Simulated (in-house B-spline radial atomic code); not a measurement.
# Lu: excited configurations

Wanted: excitation energies of Lu as differences of total energies (ΔSCF).

The numbers are computed with in-house B-spline radial atomic code version 1 (scalar-relativistic (spin-free one-electron X2C) PBE, spin-polarised, spherical fractional occupations, Fermi nucleus, basis-set limit), except any that are marked as measured or tabulated.

### Step 1. The atom as given

```
element       : lutetium (Z = 71)
charge        : 0
electrons     : 71
configuration : [Xe] 4f14 5d1 6s2
Hamiltonian   : scalar-relativistic (X2C)
nucleus       : Fermi, rms radius 5.370 fm
```

Outer shells as boxes (Hund's rule):

[Xe] 4f14 5d1 6s2
```
[Xe] core
4f [↑↓][↑↓][↑↓][↑↓][↑↓][↑↓][↑↓]
5d [↑ ][  ][  ][  ][  ]
6s [↑↓]
```

Where spins are not typed, each open shell is filled with up spins first.

Settings, as recorded:

```ini
Z = 71
electrons = 71.0
configuration = [Xe] 4f14 5d1 6s2
hamiltonian = x2c
method = pbe,pbe
spin_polarised = True
nucleus = fermi
rms_radius = 5.37
mass_number = 175
atomic_mass = 174.940777211
speed_of_light = 137.035999084
```

From the earlier run of the reference: total energy -14563.568056 hartree. Levels, eight at most:

```
orbital  occupation  energy (eV)  <r> (bohr)
5s down           1      -60.657       1.172
  5p up           3      -31.852       1.396
5p down           3      -31.492       1.392
  4f up           7       -9.611      0.7264
4f down           7       -9.549      0.7233
  6s up           1       -4.837       3.623
6s down           1       -4.393       3.683
  5d up           1       -1.950       2.895
```

### Step 2. Configuration [Xe] 4f13 5d1 6s2 6p1

Changes to the settings of step 1:

```diff
@@ -2,3 +2,3 @@
 electrons = 71.0
-configuration = [Xe] 4f14 5d1 6s2
+configuration = [Xe] 4f13 5d1 6s2 6p1
 hamiltonian = x2c
```

From the run's result record (rounded, not every field):

```text
{
  "status": "converged",
  "scf [iteration, energy, orbital gradient]": [
    [1, -14562.2716047, 0.496],
    [2, -14562.5374288, 0.128],
    [3, -14562.9016996, 0.0973],
    [4, -14563.0462864, 0.0473],
    [5, -14562.8501555, 0.1],
    [6, -14563.110472, 0.00513],
    [7, -14563.111258, 0.000219],
    [8, -14563.1112599, 3.7e-05],
    [9, -14563.11126, 1.02e-05],
    [10, -14563.11126, 4.5e-07]
  ],
  "energy [hartree]": {"total": -14563.11126, "kinetic": 16241.9814445, "nuclear": -36206.5482951, "coulomb": 5706.04997785, "xc": -304.594387246},
  "orbitals [hartree, bohr; first row names the columns]": [
    ["name", "occ", "eps", "<r>"],
    ["1s up", 1.0, -2317.1583, 0.018544],
    ["1s down", 1.0, -2317.1582, 0.018544],
    ["2s up", 1.0, -394.76605, 0.081084],
    ["2s down", 1.0, -394.76422, 0.081083],
    ["2p up", 3.0, -348.35729, 0.072397],
    ["2p down", 3.0, -348.3558, 0.072397],
    ["3s up", 1.0, -89.847458, 0.21221],
    ["3s down", 1.0, -89.828508, 0.21218],
    ["3p up", 3.0, -75.845844, 0.21167],
    ["3p down", 3.0, -75.826846, 0.21164],
    ["3d up", 5.0, -58.550043, 0.19248],
    ["3d down", 5.0, -58.534997, 0.19244],
    ["4s up", 1.0, -18.247434, 0.47756],
    ["4s down", 1.0, -18.209808, 0.4776],
    ["4p up", 3.0, -13.623575, 0.50633],
    ["4p down", 3.0, -13.586826, 0.50639],
    ["4d up", 5.0, -7.4729569, 0.54583],
    ["4d down", 5.0, -7.4367778, 0.54597],
    ["5s up", 1.0, -2.52376, 1.1533],
    ["5s down", 1.0, -2.4939915, 1.1531],
    ["5p up", 3.0, -1.4151299, 1.352],
    ["5p down", 3.0, -1.384824, 1.3512],
    ["4f up", 7.0, -0.75709551, 0.68905],
    ["4f down", 6.0, -0.72123676, 0.69],
    ["5d up", 1.0, -0.19920496, 2.2681],
    ["6s up", 1.0, -0.24913231, 3.3054],
    ["6s down", 1.0, -0.21576098, 3.3321],
    ["6p up", 1.0, -0.094614216, 4.5306]
  ],
  "sum_r [bohr^k]": {"-1": 526.1655, "1": 46.52034, "2": 84.86062},
  "energy_minus_base [hartree]": 0.456796205
}
```

Wall time 0.21 s (1 thread, shared host).

energy_minus_base is the energy less that of the reference run.

### Step 3. Configuration [Xe] 4f14 6s2 6p1

Changes to the settings of step 2:

```diff
@@ -2,3 +2,3 @@
 electrons = 71.0
-configuration = [Xe] 4f13 5d1 6s2 6p1
+configuration = [Xe] 4f14 6s2 6p1
 hamiltonian = x2c
```

Main fields:

```text
{
  "status": "converged",
  "scf [iteration, energy, orbital gradient]": [
    [1, -14562.0915346, 0.496],
    [2, -14427.3863568, 1.17],
    [3, -14526.0995873, 1.22],
    [4, -14561.2212377, 0.346],
    [5, -14558.7116794, 0.495],
    [6, -14562.522636, 0.142],
    [7, -14563.5253038, 0.0167],
    [8, -14563.5345541, 0.00165],
    [9, -14563.5346518, 0.000252],
    [10, -14563.534654, 5.18e-05],
    [11, -14563.5346541, 3.52e-06],
    [12, -14563.5346541, 4.65e-07]
  ],
  "energy [hartree]": {"total": -14563.5346541, "kinetic": 16242.0079026, "nuclear": -36226.2656133, "coulomb": 5725.77433174, "xc": -305.051275011},
  "orbitals [hartree, bohr; first row names the columns]": [
    ["name", "occ", "eps", "<r>"],
    ["1s up", 1.0, -2316.8746, 0.018544],
    ["1s down", 1.0, -2316.8744, 0.018544],
    ["2s up", 1.0, -394.45825, 0.081081],
    ["2s down", 1.0, -394.45818, 0.081081],
    ["2p up", 3.0, -348.05299, 0.072394],
    ["2p down", 3.0, -348.05285, 0.072394],
    ["3s up", 1.0, -89.496108, 0.21218],
    ["3s down", 1.0, -89.496043, 0.21218],
    ["3p up", 3.0, -75.495118, 0.21164],
    ["3p down", 3.0, -75.495032, 0.21164],
    ["3d up", 5.0, -58.204579, 0.19244],
    ["3d down", 5.0, -58.204487, 0.19244],
    ["4s up", 1.0, -17.903111, 0.4781],
    ["4s down", 1.0, -17.902973, 0.47809],
    ["4p up", 3.0, -13.286565, 0.50721],
    ["4p down", 3.0, -13.286414, 0.50721],
    ["4d up", 5.0, -7.1467354, 0.54793],
    ["4d down", 5.0, -7.1465307, 0.54792],
    ["5s up", 1.0, -2.3512726, 1.1703],
    ["5s down", 1.0, -2.3502077, 1.1703],
    ["5p up", 3.0, -1.2760837, 1.3839],
    ["5p down", 3.0, -1.2750279, 1.3834],
    ["4f up", 7.0, -0.46681585, 0.72205],
    ["4f down", 7.0, -0.46635564, 0.7216],
    ["6s up", 1.0, -0.22639129, 3.4835],
    ["6s down", 1.0, -0.20915351, 3.4333],
    ["6p up", 1.0, -0.088572341, 4.7777]
  ],
  "sum_r [bohr^k]": {"-1": 526.4424, "1": 46.17382, "2": 85.8083},
  "energy_minus_base [hartree]": 0.0334021662
}
```

Wall time 0.24 s (1 thread, shared host).

### Step 4. Run with [Xe] 4f13 5d1 6s2 6f1

Changes to the settings of step 3:

```diff
@@ -2,3 +2,3 @@
 electrons = 71.0
-configuration = [Xe] 4f14 6s2 6p1
+configuration = [Xe] 4f13 5d1 6s2 6f1
 hamiltonian = x2c
```

Main fields:

```text
{
  "status": "converged",
  "scf [iteration, energy, orbital gradient]": [
    [1, -14562.1156163, 0.496],
    [2, -14562.3963555, 0.128],
    [3, -14562.7602686, 0.0964],
    [4, -14562.8999334, 0.0463],
    [5, -14562.7189748, 0.0973],
    [6, -14562.9608299, 0.00489],
    [7, -14562.9614814, 0.000275],
    [8, -14562.9615144, 0.000155],
    [9, -14562.9615216, 7.57e-05],
    [10, -14562.9615254, 3.67e-05],
    [11, -14562.9615293, 1.78e-05],
    [12, -14562.9615318, 2.02e-05],
    [13, -14562.9615325, 6.96e-06],
    [14, -14562.9615326, 6.86e-07]
  ],
  "energy [hartree]": {"total": -14562.9615326, "kinetic": 16241.853038, "nuclear": -36194.3868951, "coulomb": 5694.03963728, "xc": -304.467312759},
  "orbitals [hartree, bohr; first row names the columns]": [
    ["name", "occ", "eps", "<r>"],
    ["1s up", 1.0, -2317.33, 0.018544],
    ["1s down", 1.0, -2317.3301, 0.018544],
    ["2s up", 1.0, -394.93718, 0.081084],
    ["2s down", 1.0, -394.93536, 0.081083],
    ["2p up", 3.0, -348.52846, 0.072397],
    ["2p down", 3.0, -348.52708, 0.072397],
    ["3s up", 1.0, -90.01821, 0.21221],
    ["3s down", 1.0, -89.999353, 0.21218],
    ["3p up", 3.0, -76.016598, 0.21167],
    ["3p down", 3.0, -75.997713, 0.21164],
    ["3d up", 5.0, -58.720801, 0.19248],
    ["3d down", 5.0, -58.705841, 0.19244],
    ["4s up", 1.0, -18.418069, 0.47756],
    ["4s down", 1.0, -18.380602, 0.47761],
    ["4p up", 3.0, -13.794204, 0.50632],
    ["4p down", 3.0, -13.757633, 0.50639],
    ["4d up", 5.0, -7.6435338, 0.54582],
    ["4d down", 5.0, -7.607585, 0.54597],
    ["5s up", 1.0, -2.6936287, 1.1535],
    ["5s down", 1.0, -2.6643367, 1.1531],
    ["5p up", 3.0, -1.5852441, 1.3517],
    ["5p down", 3.0, -1.555199, 1.3514],
    ["4f up", 7.0, -0.92747935, 0.6889],
    ["4f down", 6.0, -0.89196179, 0.68995],
    ["5d up", 1.0, -0.36125041, 2.1673],
    ["6s up", 1.0, -0.39119838, 3.1405],
    ["6s down", 1.0, -0.37241168, 3.1825],
    ["6f up", 1.0, -0.014852595, 27.391]
  ],
  "sum_r [bohr^k]": {"-1": 525.9945, "1": 68.96394, "2": 908.0464},
  "energy_minus_base [hartree]": 0.606523624
}
```

Run time: 1 s. Hardware: 1 thread, shared host.

### Step 5. Configuration [Xe] 4f13 5d1 6s2 7d1

Changes to the settings of step 4:

```diff
@@ -2,3 +2,3 @@
 electrons = 71.0
-configuration = [Xe] 4f13 5d1 6s2 6f1
+configuration = [Xe] 4f13 5d1 6s2 7d1
 hamiltonian = x2c
```

Main fields:

```text
{
  "status": "converged",
  "scf [iteration, energy, orbital gradient]": [
    [1, -14562.1305187, 0.496],
    [2, -14562.3986327, 0.128],
    [3, -14562.7703967, 0.0973],
    [4, -14562.9129894, 0.0467],
    [5, -14562.7275327, 0.0982],
    [6, -14562.974245, 0.0049],
    [7, -14562.9749933, 0.000281],
    [8, -14562.9749903, 0.000128],
    [9, -14562.9749911, 4.44e-05],
    [10, -14562.9749919, 2.79e-05],
    [11, -14562.9749919, 9.97e-06],
    [12, -14562.9749919, 3.35e-06],
    [13, -14562.9749919, 4.96e-08]
  ],
  "energy [hartree]": {"total": -14562.9749919, "kinetic": 16241.8633684, "nuclear": -36195.7470434, "coulomb": 5695.38894932, "xc": -304.480266272},
  "orbitals [hartree, bohr; first row names the columns]": [
    ["name", "occ", "eps", "<r>"],
    ["1s up", 1.0, -2317.3108, 0.018544],
    ["1s down", 1.0, -2317.3109, 0.018544],
    ["2s up", 1.0, -394.91791, 0.081084],
    ["2s down", 1.0, -394.91608, 0.081083],
    ["2p up", 3.0, -348.50919, 0.072397],
    ["2p down", 3.0, -348.50779, 0.072397],
    ["3s up", 1.0, -89.998996, 0.21221],
    ["3s down", 1.0, -89.980136, 0.21218],
    ["3p up", 3.0, -75.997384, 0.21167],
    ["3p down", 3.0, -75.978495, 0.21164],
    ["3d up", 5.0, -58.701579, 0.19248],
    ["3d down", 5.0, -58.686608, 0.19244],
    ["4s up", 1.0, -18.398869, 0.47756],
    ["4s down", 1.0, -18.361388, 0.4776],
    ["4p up", 3.0, -13.774999, 0.50632],
    ["4p down", 3.0, -13.738416, 0.50639],
    ["4d up", 5.0, -7.6243234, 0.54582],
    ["4d down", 5.0, -7.5883595, 0.54597],
    ["5s up", 1.0, -2.6745775, 1.1535],
    ["5s down", 1.0, -2.645105, 1.1532],
    ["5p up", 3.0, -1.5663234, 1.3518],
    ["5p down", 3.0, -1.5360611, 1.3515],
    ["4f up", 7.0, -0.90830125, 0.68894],
    ["4f down", 6.0, -0.87273718, 0.68997],
    ["5d up", 1.0, -0.34293883, 2.1723],
    ["6s up", 1.0, -0.37397752, 3.1505],
    ["6s down", 1.0, -0.35454886, 3.1908],
    ["7d up", 1.0, -0.022595086, 19.017]
  ],
  "sum_r [bohr^k]": {"-1": 526.0136, "1": 60.61496, "2": 462.7781},
  "energy_minus_base [hartree]": 0.593064308
}
```

Wall time 0.57 s (1 thread, shared host).

### Step 6. [Kr] 4d9 4f14 5s2 5p6 5d1 6s2 7p1

Changes to the settings of step 5:

```diff
@@ -2,3 +2,3 @@
 electrons = 71.0
-configuration = [Xe] 4f13 5d1 6s2 7d1
+configuration = [Kr] 4d9 4f14 5s2 5p6 5d1 6s2 7p1
 hamiltonian = x2c
```

Main fields:

```text
{
  "status": "converged",
  "scf [iteration, energy, orbital gradient]": [
    [1, -14555.4626457, 0.496],
    [2, -14555.931297, 0.106],
    [3, -14556.1608944, 0.0776],
    [4, -14556.2426067, 0.0376],
    [5, -14556.1146271, 0.0806],
    [6, -14556.2820217, 0.00475],
    [7, -14556.2826852, 0.000195],
    [8, -14556.2826887, 4.67e-05],
    [9, -14556.2826891, 2.36e-05],
    [10, -14556.2826892, 6.87e-06],
    [11, -14556.2826892, 2.39e-07]
  ],
  "energy [hartree]": {"total": -14556.2826892, "kinetic": 16234.9561479, "nuclear": -36178.7620379, "coulomb": 5691.72312386, "xc": -304.199923033},
  "orbitals [hartree, bohr; first row names the columns]": [
    ["name", "occ", "eps", "<r>"],
    ["1s up", 1.0, -2317.5557, 0.018544],
    ["1s down", 1.0, -2317.5553, 0.018544],
    ["2s up", 1.0, -395.13968, 0.081076],
    ["2s down", 1.0, -395.11347, 0.081074],
    ["2p up", 3.0, -348.73853, 0.072389],
    ["2p down", 3.0, -348.71758, 0.072387],
    ["3s up", 1.0, -90.058005, 0.21214],
    ["3s down", 1.0, -90.046254, 0.21213],
    ["3p up", 3.0, -76.059237, 0.21158],
    ["3p down", 3.0, -76.046084, 0.21157],
    ["3d up", 5.0, -58.787217, 0.19234],
    ["3d down", 5.0, -58.766063, 0.19234],
    ["4s up", 1.0, -18.429414, 0.47728],
    ["4s down", 1.0, -18.376869, 0.47738],
    ["4p up", 3.0, -13.803227, 0.50586],
    ["4p down", 3.0, -13.752195, 0.50607],
    ["4d up", 5.0, -7.6490139, 0.54482],
    ["4d down", 4.0, -7.6001522, 0.5453],
    ["4f up", 7.0, -0.91085826, 0.68286],
    ["4f down", 7.0, -0.87195747, 0.68521],
    ["5s up", 1.0, -2.6454337, 1.1513],
    ["5s down", 1.0, -2.6231145, 1.1506],
    ["5p up", 3.0, -1.5335025, 1.3493],
    ["5p down", 3.0, -1.5093778, 1.3477],
    ["5d up", 1.0, -0.30732252, 2.1708],
    ["6s up", 1.0, -0.33964172, 3.1399],
    ["6s down", 1.0, -0.3208513, 3.2023],
    ["7p up", 1.0, -0.040872639, 11.167]
  ],
  "sum_r [bohr^k]": {"-1": 525.7752, "1": 52.79582, "2": 195.3322},
  "energy_minus_base [hartree]": 7.28536704
}
```

Wall time 0.51 s (1 thread, shared host).

### Step 7. The excitation energies

| net move | configuration | 2|M_S|+1 | energy above the reference (eV) | largest <r> (bohr) |
| --- | --- | --- | --- | --- |
| 5d → 6p | [Xe] 4f14 6s2 6p1 | 2 | 0.909 | 4.78 |
| 4f → 6p | [Xe] 4f13 5d1 6s2 6p1 | 4 | 12.430 | 4.53 |
| 4f → 7d | [Xe] 4f13 5d1 6s2 7d1 | 4 | 16.138 | 19.0 |
| 4f → 6f | [Xe] 4f13 5d1 6s2 6f1 | 4 | 16.504 | 27.4 |
| 4d → 7p | [Kr] 4d9 4f14 5s2 5p6 5d1 6s2 7p1 | 4 | 198.24 | 11.2 |

**Reading.** The lowest of them is 5d → 6p at 0.909 eV and the highest 4d → 7p at 198.24 eV. 4 of them lie more than 60 % above minus the reference's highest level (1.950 eV), in the range where a state can decay by emitting an electron. The reference has 2|M_S|+1 = 2; 4 of the configurations differ from it in spin. These are spherical averages at the typed spins, not spectroscopic levels.
